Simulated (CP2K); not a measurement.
# PM3 run of CH5ClSn (SMILES [H][Sn]([H])([CH3])[Cl])

What is the vertical electron affinity of CH5ClSn at PM3? 

The results are computed with CP2K 2026.2.

3 further runs of the same task are left out: 2 that didn't finish, 1 set aside as unsound or not needed.

## 1. The structure to begin with

The species is CH5ClSn (8 atoms), meant as a singlet with charge 0. SMILES: `[H][Sn]([H])([CH3])[Cl]`. The shape comes from GFN2-xTB, which is rough for such elements, and wasn't checked as a minimum.

Bond lengths: Sn1–C4 2.165 Å, Sn1–Cl8 2.299 Å, Sn1–H2 1.698 Å, Sn1–H3 1.698 Å, C4–H5 1.083 Å, C4–H6 1.084 Å, C4–H7 1.085 Å. Some angles: C4–Sn1–Cl8 106.8°, Sn1–C4–H5 110.8°, Sn1–C4–H6 109.2°, Sn1–C4–H7 109.2°, H2–Sn1–C4 114.5°, H2–Sn1–Cl8 106.7°, H3–Sn1–C4 114.6°, H3–Sn1–Cl8 106.9°, H5–C4–H6 109.3°, H5–C4–H7 109.3°.

## 2. A single-point energy at PM3

The input, molecule.xyz:

```xyz
8

Sn     0.531840    -0.710220     0.379470
H      0.571960    -0.827030     2.073310
H      2.135740    -0.853530    -0.160050
C     -0.523200     1.022460    -0.377510
H     -0.089560     1.935760     0.010290
H     -1.564130     0.964080    -0.079090
H     -0.464940     1.029650    -1.460550
Cl    -0.597710    -2.561170    -0.385860
```

The input, mol.inp:

```
&FORCE_EVAL
   METHOD QUICKSTEP
   &DFT
      CHARGE 0
      MULTIPLICITY 1
      # Quickstep
      &QS
         METHOD PM3
         EPS_DEFAULT 1.0E-10
         &SE
            &COULOMB
               CUTOFF [angstrom] 50
               RC_RANGE [angstrom] 0
            &END COULOMB
            &EXCHANGE
               CUTOFF [angstrom] 50
               RC_RANGE [angstrom] 0
            &END EXCHANGE
         &END SE
      &END QS
      &POISSON
         PERIODIC NONE
         POISSON_SOLVER ANALYTIC
      &END POISSON
      # self-consistent field
      &SCF
         SCF_GUESS ATOMIC
         EPS_SCF 1.0E-07
         MAX_SCF 150
         ADDED_MOS 2
         &DIAGONALIZATION
            ALGORITHM STANDARD
         &END DIAGONALIZATION
         &MIXING
            METHOD DIRECT_P_MIXING
            ALPHA 0.4
         &END MIXING
      &END SCF
      # extra output
      &PRINT
         &MOMENTS
            PERIODIC F
            REFERENCE COM
            MAX_MOMENT 1
         &END MOMENTS
         &MO ON
            ENERGIES T
            OCCUPATION_NUMBERS T
            NDIGITS 6
            &EACH
               QS_SCF 0
            &END EACH
            ADD_LAST NUMERIC
         &END MO
         &HIRSHFELD OFF
         &END HIRSHFELD
      &END PRINT
   &END DFT
   # atoms, cell and kinds
   &SUBSYS
      # box in angstrom
      &CELL
         ABC [angstrom] 15.7 16.5 15.5
         PERIODIC NONE
      &END CELL
      &TOPOLOGY
         COORD_FILE_NAME molecule.xyz
         COORD_FILE_FORMAT XYZ
         &CENTER_COORDINATES
         &END CENTER_COORDINATES
      &END TOPOLOGY
   &END SUBSYS
&END FORCE_EVAL

&GLOBAL
   PROJECT_NAME mol
   RUN_TYPE ENERGY
   PRINT_LEVEL MEDIUM
&END GLOBAL
```

Command:

```
$ OMP_NUM_THREADS=1 cp2k.psmp -i mol.inp > mol.out 2>&1
```

The program printed (excerpt; [...] marks lines left out):

```text
CP2K| version string:                                       CP2K version 2026.2
[...]
 GLOBAL| Method name                                                        CP2K
[...]
 GLOBAL| Run type                                                         ENERGY
[...]
                             - Atoms:                                          8
[...]
                             - Spherical basis functions:                     17
[...]
 Number of electrons:                                                         20
[...]
     1 P_Mix/Diag. 0.40E+00    0.0     0.83922025       -18.0757064767 -1.81E+01
[...]
    39 DIIS/Diag.  0.79E-07    0.0     0.00000010       -21.8354998698 -1.07E-14
  *** SCF run converged in    39 steps ***
  Core-core repulsion energy [eV]:                            814.07757180149395
  Core Hamiltonian energy [eV]:                              -871.27742889091724
  Two-electron integral energy [eV]:                        -1073.94862313546105
  Electronic energy [eV]:                                   -1408.25174045864765
  Total energy [eV]:                                         -594.17416865715370
  Atomic reference energy [eV]:                               593.77453544702348
  Heat of formation [kcal/mol]:                                -9.21576148758736
[...]
 SE_DIPOLE| Moment [Debye]         -0.90905363      -2.74770357      -0.59833933
 SE_DIPOLE| Derivative [a.u.]       0.00000000       0.00000000       0.00000000
 ENERGY| Total FORCE_EVAL ( QS ) energy [hartree]            -21.835499869808853
[...]
```

Run time: 0.24 s. Hardware: 1 thread of Arm Neoverse V2, shared host.

## 3. The doublet anion

molecule.xyz is that of step 2.

The input, mol.inp:

```
&FORCE_EVAL
  METHOD QS
  &DFT
    CHARGE -1
    MULTIPLICITY 2
    SPIN_POLARIZED T
    &QS
      METHOD PM3
      EPS_DEFAULT 1.0E-10
      &SE
        &COULOMB
          CUTOFF [angstrom] 50
          RC_RANGE [angstrom] 0
        &END COULOMB
        &EXCHANGE
          CUTOFF [angstrom] 50
          RC_RANGE [angstrom] 0
        &END EXCHANGE
      &END SE
    &END QS
    &POISSON
      PERIODIC NONE
      POISSON_SOLVER ANALYTIC
    &END POISSON
    &SCF
      SCF_GUESS ATOMIC
      EPS_SCF 1.0E-07
      MAX_SCF 100
      &DIAGONALIZATION
        ALGORITHM STANDARD
      &END DIAGONALIZATION
      &MIXING
        METHOD DIRECT_P_MIXING
        ALPHA 0.4
      &END MIXING
    &END SCF
    &PRINT
      &MOMENTS
        PERIODIC F
        REFERENCE COM
        MAX_MOMENT 1
      &END MOMENTS
      &MO ON
        ENERGIES T
        OCCUPATION_NUMBERS T
        NDIGITS 6
        &EACH
          QS_SCF 0
        &END EACH
        ADD_LAST NUMERIC
      &END MO
      &HIRSHFELD OFF
      &END HIRSHFELD
    &END PRINT
  &END DFT
  &SUBSYS
    &CELL
      ABC 15.7 16.5 15.5
      PERIODIC NONE
    &END CELL
    &TOPOLOGY
      COORD_FILE_NAME molecule.xyz
      COORD_FILE_FORMAT XYZ
      &CENTER_COORDINATES
      &END CENTER_COORDINATES
    &END TOPOLOGY
  &END SUBSYS
&END FORCE_EVAL

&GLOBAL
  PROJECT mol
  RUN_TYPE ENERGY
  PRINT_LEVEL MEDIUM
&END GLOBAL
```

Command:

```
$ OMP_NUM_THREADS=1 cp2k.psmp -i mol.inp -o mol.out
```

The program printed (excerpt; [...] marks lines left out):

```text
CP2K| version string:                                       CP2K version 2026.2
[...]
 GLOBAL| Method name                                                        CP2K
[...]
 GLOBAL| Run type                                                         ENERGY
[...]
                             - Atoms:                                          8
[...]
                             - Spherical basis functions:                     17
[...]
 Number of electrons:                                                         11
[...]
     1 P_Mix/Diag. 0.40E+00    0.0     0.44239095       -18.3562414124 -1.84E+01
[...]
    32 DIIS/Diag.  0.87E-07    0.0     0.00000007       -21.8940364109 -2.91E-13
  *** SCF run converged in    32 steps ***
  Core-core repulsion energy [eV]:                            814.07757180149395
  Core Hamiltonian energy [eV]:                              -901.94363486776865
  Two-electron integral energy [eV]:                        -1015.80193176238924
  Electronic energy [eV]:                                   -1409.84460074896310
  Total energy [eV]:                                         -595.76702894746916
  Atomic reference energy [eV]:                               593.77453544702348
  Heat of formation [kcal/mol]:                               -45.94799531222831
[...]
 SE_DIPOLE| Moment [Debye]         -1.31448577      -2.87425469      -0.88913720
 SE_DIPOLE| Derivative [a.u.]       0.00000000       0.00000000       0.00000000
 ENERGY| Total FORCE_EVAL ( QS ) energy [hartree]            -21.894036410938558
[...]
```

Wall time 0.26 s (1 thread of Arm Neoverse V2, shared host).

## 4. What came out

At PM3:

```
                                         quantity           value
                    singlet CH5ClSn: total energy    -21.83550 Eh
                   singlet CH5ClSn: dipole moment          2.96 D
                     singlet CH5ClSn: HOMO energy       -10.74 eV
                     singlet CH5ClSn: LUMO energy        -1.27 eV
                   singlet CH5ClSn: HOMO–LUMO gap         9.47 eV
               singlet CH5ClSn: heat of formation   -9.2 kcal/mol
                      doublet anion: total energy    -21.89404 Eh
doublet anion: HOMO energy (highest over α and β)        -1.95 eV
                 doublet anion: heat of formation  -45.9 kcal/mol
vertical electron affinity (to the doublet anion)        1.593 eV
```

At fixed nuclei the extra electron is bound by 1.59 eV (37 kcal/mol). A minimal valence basis can't be trusted even for the sign of an electron affinity.
